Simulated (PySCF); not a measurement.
# AlNH3BrO (SMILES [NH2][Al]([OH])[Br]) at 3 levels

We compute a comparison of 3 runs (HF/ccECP-cc-pVDZ, HF/ccECP-aug-cc-pVDZ, HF/ccECP-cc-pVTZ) of AlNH3BrO. Input form: a Python script.

The calculation is run with PySCF 2.14.0.

## 1. Starting point

AlNH3BrO: 7 atoms, total charge 0, spin state singlet. SMILES: `[NH2][Al]([OH])[Br]`. The coordinates come from a PBE0-D4/def2-TZVP relaxation. This is one conformer, not always the lowest.

Bond lengths: N1–Al2 1.755 Å, Al2–O3 1.686 Å, Al2–Br4 2.245 Å, N1–H5 1.006 Å, N1–H6 1.007 Å, O3–H7 0.955 Å. Angles: N1–Al2–O3 124.3°, N1–Al2–Br4 118.5°, O3–Al2–Br4 117.2°, Al2–N1–H5 125.9°, Al2–N1–H6 123.4°, Al2–O3–H7 124.7°, H5–N1–H6 110.7°.

## 2. The polarisability at HF/ccECP-cc-pVDZ (core potential) (run 1)

File run.py:

```python
import numpy
from pyscf import gto, scf
from pyscf.prop.polarizability import rhf

mol = gto.M(
    atom='''
N     -0.881368     2.135013     0.179146
Al    -0.188784    -1.068829    -0.330891
O      2.615003    -2.428676     0.333348
Br    -3.208377    -3.553252    -1.974575
H      0.308403     3.430609     0.901210
H     -2.565303     2.920761    -0.226956
H      4.036266    -1.563937     1.032546
''',
    basis='ccecp-cc-pvdz',
    ecp={'N': 'ccecp', 'Al': 'ccecp', 'O': 'ccecp', 'Br': 'ccecp', 'H': 'ccecp'},
    max_memory=1860,
    charge=0,
    verbose=3,
    unit='bohr',
)

mf = scf.RHF(mol)
mf.conv_tol = 1e-10
mf.kernel()
if not mf.converged:
    mf = mf.newton().run(mf.mo_coeff, mf.mo_occ)

e_tot = mf.e_tot
print(f'total energy: {e_tot:.8f} hartree')
pol = rhf.Polarizability(mf)
alpha = pol.polarizability()
print('isotropic polarizability %.4f bohr^3' % (numpy.trace(alpha) / 3))
alpha_w = pol.polarizability_with_freq(freq=0.0774)
beta = pol.hyper_polarizability()
```

Run with:

```bash
$ OMP_NUM_THREADS=1 python run.py
```

The log of the run:

```text
converged SCF energy = -42.4426994141791
total energy: -42.44269941 hartree
isotropic polarizability 37.5673 bohr^3
```

It took 9.6 s on 1 thread of Arm Neoverse V1, shared host; peak memory 0.13 GiB.

## 3. The response to a field at HF/ccECP-aug-cc-pVDZ (core potential) (run 2)

File job.py:

```python
import numpy
from pyscf import gto
from pyscf.prop.polarizability import rhf

mol = gto.M(
    atom='''
N     -0.466400     1.129800     0.094800
Al    -0.099900    -0.565600    -0.175100
O      1.383800    -1.285200     0.176400
Br    -1.697800    -1.880300    -1.044900
H      0.163200     1.815400     0.476900
H     -1.357500     1.545600    -0.120100
H      2.135900    -0.827600     0.546400
''',
    spin=0,
    ecp={'N': 'ccecp', 'Al': 'ccecp', 'O': 'ccecp', 'Br': 'ccecp', 'H': 'ccecp'},
    max_memory=1860,
    verbose=4,
    basis='ccecp-aug-cc-pvdz',
)

hf = mol.RHF()
hf.conv_tol = 1e-10
hf.kernel()
if not hf.converged:
    hf = hf.newton().run(hf.mo_coeff, hf.mo_occ)

energy = hf.e_tot
print('E(%s) = %.9f' % ('HF', energy))
pol = rhf.Polarizability(hf)
alpha = pol.polarizability()
print('isotropic polarizability %.4f bohr^3' % (numpy.trace(alpha) / 3))
alpha_w = pol.polarizability_with_freq(freq=0.0774)
beta = pol.hyper_polarizability()
```

Run with:

```bash
$ OMP_NUM_THREADS=1 python job.py
```

The log of the run:

```text
PySCF version 2.14.0

[... 63 lines left out ...]
converged SCF energy = -42.4719796959394
[... 3 lines left out ...]
isotropic polarizability 49.8755 bohr^3
```

Wall time 56 s (1 thread of Arm Neoverse V1, shared host); peak memory 0.29 GiB.

## 4. The polarisability at HF/ccECP-cc-pVTZ (core potential) (run 3)

File calc.py:

```python
import numpy
from pyscf import gto
from pyscf.prop.polarizability import rhf

system = gto.M(
    atom='''
N       -0.466400       1.129800       0.094800
Al      -0.099900      -0.565600      -0.175100
O        1.383800      -1.285200       0.176400
Br      -1.697800      -1.880300      -1.044900
H        0.163200       1.815400       0.476900
H       -1.357500       1.545600      -0.120100
H        2.135900      -0.827600       0.546400
''',
    max_memory=1860,
    charge=0,
    basis='ccecp-cc-pvtz',
    spin=0,
    verbose=3,
    ecp={'N': 'ccecp', 'Al': 'ccecp', 'O': 'ccecp', 'Br': 'ccecp', 'H': 'ccecp'},
)

mf = system.RHF()
mf.conv_tol = 1e-10
mf.kernel()
if not mf.converged:
    mf = mf.newton().run(mf.mo_coeff, mf.mo_occ)

e_final = mf.e_tot
print('E(%s) = %.9f' % ('HF', e_final))
pol = rhf.Polarizability(mf)
alpha = pol.polarizability()
print('isotropic polarizability %.4f bohr^3' % (numpy.trace(alpha) / 3))
alpha_w = pol.polarizability_with_freq(freq=0.0774)
beta = pol.hyper_polarizability()
```

Run with:

```bash
$ OMP_NUM_THREADS=1 python calc.py
```

The log of the run:

```text
converged SCF energy = -42.494997921767
E(HF) = -42.494997922
isotropic polarizability 46.6067 bohr^3
```

It took 4.1 min on 1 thread of Arm Neoverse V1, shared host; peak memory 0.71 GiB.

## 5. All runs side by side

```
run                                  level  energy (Eh)  dipole moment (D)  HOMO energy (eV)  LUMO energy (eV)  wall time
  1      HF/ccECP-cc-pVDZ (core potential)   -42.442699               3.89            -11.12              3.17      9.6 s
  2  HF/ccECP-aug-cc-pVDZ (core potential)   -42.471980               3.44            -11.12              0.89       56 s
  3      HF/ccECP-cc-pVTZ (core potential)   -42.494998               3.53            -11.14              2.37    4.1 min
```

## 6. Outcome

| quantity | value |
| --- | --- |
| run 3: total energy | -42.49500 Eh |
| run 3: dipole moment | 3.53 D |
| run 3: HOMO energy | -11.14 eV |
| run 3: LUMO energy | 2.37 eV |
| run 3: HOMO–LUMO gap | 13.51 eV |
| run 3: mean static polarisability | 46.6 bohr³ |
| run 3: mean polarisability at ω = 0.0774 Eh | 47.8 bohr³ |

The dipole moment (its size) runs from 3.44 D (HF/ccECP-aug-cc-pVDZ) to 3.89 D (HF/ccECP-cc-pVDZ). The HOMO–LUMO gap runs from 12.01 eV (HF/ccECP-aug-cc-pVDZ) to 14.29 eV (HF/ccECP-cc-pVDZ). All runs together took 5.2 min, the longest 4.1 min.
